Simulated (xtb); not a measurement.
# GFN2-xTB run of CH4GaNO (SMILES [H]/N=[C](/O)[GaH2])

What is the vertical singlet–triplet gap of CH4GaNO at GFN2-xTB? 

The calculation is run with xtb 6.7.1.

20 further runs of the same task are left out: 20 set aside as unsound or not needed.

## 1. The molecule

The species is CH4GaNO (8 atoms), meant as a singlet with charge 0. As SMILES, `[H]/N=[C](/O)[GaH2]`. Geometry: a GFN2-xTB relaxation, a rough one for these elements and not checked as a minimum. This is one conformer, not always the lowest.

Bond lengths: N1–C2 1.258 Å, C2–O3 1.352 Å, C2–Ga4 2.040 Å, N1–H5 1.016 Å, O3–H6 0.973 Å, Ga4–H7 1.606 Å, Ga4–H8 1.575 Å. Angles: N1–C2–O3 119.4°, N1–C2–Ga4 147.6°, O3–C2–Ga4 93.1°, C2–N1–H5 115.6°, C2–O3–H6 111.3°, C2–Ga4–H7 125.4°, C2–Ga4–H8 114.1°, H7–Ga4–H8 120.4°.

## 2. Energy and forces at GFN2-xTB

geom.xyz

```xyz
8
CH4GaNO
N      0.26721000     1.69843000    -0.57189000
C      0.14973000     0.56491000    -0.03907000
O      0.61722000     0.36980000     1.21486000
Ga    -0.49737000    -1.36122000    -0.21518000
H     -0.10292000     1.78174000    -1.51405000
H      1.01208000     1.18271000     1.57445000
H     -1.21230000    -1.98857000    -1.50882000
H     -0.23364000    -2.24779000     1.05969000
```

Started as:

```bash
$ xtb geom.xyz --grad --gfn 2 --json --parallel 1 > geom.out
```

The log of the run:

```text
* xtb version 6.7.1
[...]
          :  # basis functions                  26          :
[...]
          :  # electrons                        22          :
[...]
          :  Hamiltonian                  GFN2-xTB          :
[...]
          :  net charge                          0          :
          :  unpaired electrons                  0          :
[...]
   *** convergence criteria satisfied after 11 iterations ***
[...]
         ::                     SUMMARY                     ::
         :::::::::::::::::::::::::::::::::::::::::::::::::::::
         :: total energy             -12.308374868994 Eh    ::
         :: gradient norm              0.000767382956 Eh/a0 ::
         :: HOMO-LUMO gap              3.378003134853 eV    ::
         ::.................................................::
         :: SCC energy               -12.409418600837 Eh    ::
         :: -> isotropic ES            0.035652770027 Eh    ::
         :: -> anisotropic ES          0.002713348350 Eh    ::
         :: -> anisotropic XC          0.004293673928 Eh    ::
         :: -> dispersion             -0.003828921401 Eh    ::
         :: repulsion energy           0.101043731842 Eh    ::
         :: add. restraining           0.000000000000 Eh    ::
         :: total charge               0.000000000000 e     ::
         :::::::::::::::::::::::::::::::::::::::::::::::::::::
[...]
        11        2.0000           -0.3741344             -10.1807 (HOMO)
        12                         -0.2499950              -6.8027 (LUMO)
[...]
     #   Z          covCN         q      C6AA      α(0)
     1   7 N        1.773    -0.338    29.597     8.056
     2   6 C        2.617     0.157    24.592     8.111
     3   8 O        1.824    -0.308    19.114     5.904
     4  31 Ga       2.802     0.157   214.739    32.862
     5   1 H        0.860     0.161     1.326     1.804
     6   1 H        0.804     0.325     0.652     1.268
     7   1 H        0.886    -0.088     5.177     3.561
     8   1 H        0.898    -0.066     4.524     3.328
[...]
molecular dipole:
                 x           y           z       tot (Debye)
 q only:        0.187       0.344       0.205
   full:        0.128       0.271       0.120       0.820
molecular quadrupole (traceless):
[...]
          | TOTAL ENERGY              -12.308374868994 Eh   |
          | GRADIENT NORM               0.000767382956 Eh/α |
          | HOMO-LUMO GAP               3.378003134853 eV   |
           -------------------------------------------------
[...]
```

Standard error:

```text
normal termination of xtb
```

Run time: 0.029 s. Hardware: 1 thread of Intel Xeon Platinum 8488C (Sapphire Rapids), shared host.

## 3. The triplet at the same level

detailed.inp

```
$chrg 0
$spin 2
$end
```

struc.xyz

```xyz
8
CH4GaNO
N      0.26721     1.69843    -0.57189
C      0.14973     0.56491    -0.03907
O      0.61722     0.36980     1.21486
Ga    -0.49737    -1.36122    -0.21518
H     -0.10292     1.78174    -1.51405
H      1.01208     1.18271     1.57445
H     -1.21230    -1.98857    -1.50882
H     -0.23364    -2.24779     1.05969
```

Started as:

```bash
$ xtb struc.xyz -I detailed.inp --json --grad > out.txt 2> xtb.err
```

The log of the run:

```text
* xtb version 6.7.1
[...]
          :  # basis functions                  26          :
[...]
          :  # electrons                        22          :
[...]
          :  Hamiltonian                  GFN2-xTB          :
[...]
          :  net charge                          0          :
          :  unpaired electrons                  2          :
[...]
   *** convergence criteria satisfied after 16 iterations ***
[...]
         ::                     SUMMARY                     ::
         :::::::::::::::::::::::::::::::::::::::::::::::::::::
         :: total energy             -12.176002386319 Eh    ::
         :: gradient norm              0.082861707166 Eh/a0 ::
         :: HOMO-LUMO gap              0.564428833458 eV    ::
         ::.................................................::
         :: SCC energy               -12.277046118162 Eh    ::
         :: -> isotropic ES            0.032822606289 Eh    ::
         :: -> anisotropic ES          0.002394828824 Eh    ::
         :: -> anisotropic XC          0.000663492880 Eh    ::
         :: -> dispersion             -0.003633692210 Eh    ::
         :: repulsion energy           0.101043731842 Eh    ::
         :: add. restraining           0.000000000000 Eh    ::
         :: total charge               0.000000000000 e     ::
         :::::::::::::::::::::::::::::::::::::::::::::::::::::
[...]
        12        1.0000           -0.2461407              -6.6978 (HOMO)
        13        0.0000           -0.2253983              -6.1334 (LUMO)
[...]
     #   Z          covCN         q      C6AA      α(0)
     1   7 N        1.773    -0.305    28.715     7.935
     2   6 C        2.617     0.151    24.723     8.132
     3   8 O        1.824    -0.324    19.396     5.947
     4  31 Ga       2.802     0.012   218.489    33.148
     5   1 H        0.860     0.175     1.244     1.747
     6   1 H        0.804     0.333     0.631     1.248
     7   1 H        0.886    -0.029     3.627     2.981
     8   1 H        0.898    -0.012     3.284     2.835
[...]
molecular dipole:
                 x           y           z       tot (Debye)
 q only:        0.173       0.418       0.117
   full:        0.114       0.346       0.021       0.928
molecular quadrupole (traceless):
[...]
          | TOTAL ENERGY              -12.176002386319 Eh   |
          | GRADIENT NORM               0.082861707166 Eh/α |
          | HOMO-LUMO GAP               0.564428833458 eV   |
           -------------------------------------------------
[...]
```

Standard error:

```text
normal termination of xtb
```

Wall time 0.029 s (1 thread of Intel Xeon Platinum 8488C (Sapphire Rapids), shared host).

## 4. Summary of results

Level: GFN2-xTB.

| quantity | value |
| --- | --- |
| singlet: total energy | -12.30837 Eh |
| singlet: dipole moment | 0.82 D |
| singlet: HOMO energy | -10.18 eV |
| singlet: LUMO energy | -6.80 eV |
| singlet: HOMO–LUMO gap | 3.38 eV |
| singlet: dispersion energy | -10.05 kJ/mol |
| singlet: largest force on an atom | 0.027 eV/Å |
| singlet: mean polarisability (D4 model) | 64.9 bohr³ |
| triplet: total energy | -12.17600 Eh |
| triplet: dipole moment | 0.93 D |
| triplet: HOMO energy (partly filled) | -6.70 eV |
| triplet: LUMO energy | -6.13 eV |
| triplet: dispersion energy | -9.54 kJ/mol |
| triplet: largest force on an atom | 3.028 eV/Å |
| triplet: mean polarisability (D4 model) | 64.0 bohr³ |
| vertical energy of the triplet above the singlet | 3.602 eV |

**Reading.** The method runs without spin polarisation, so open shells lack the exchange term that lowers high spin: such gaps come out too high and can have the wrong sign. At this shape the triplet lies 3.60 eV (348 kJ/mol) above the singlet.
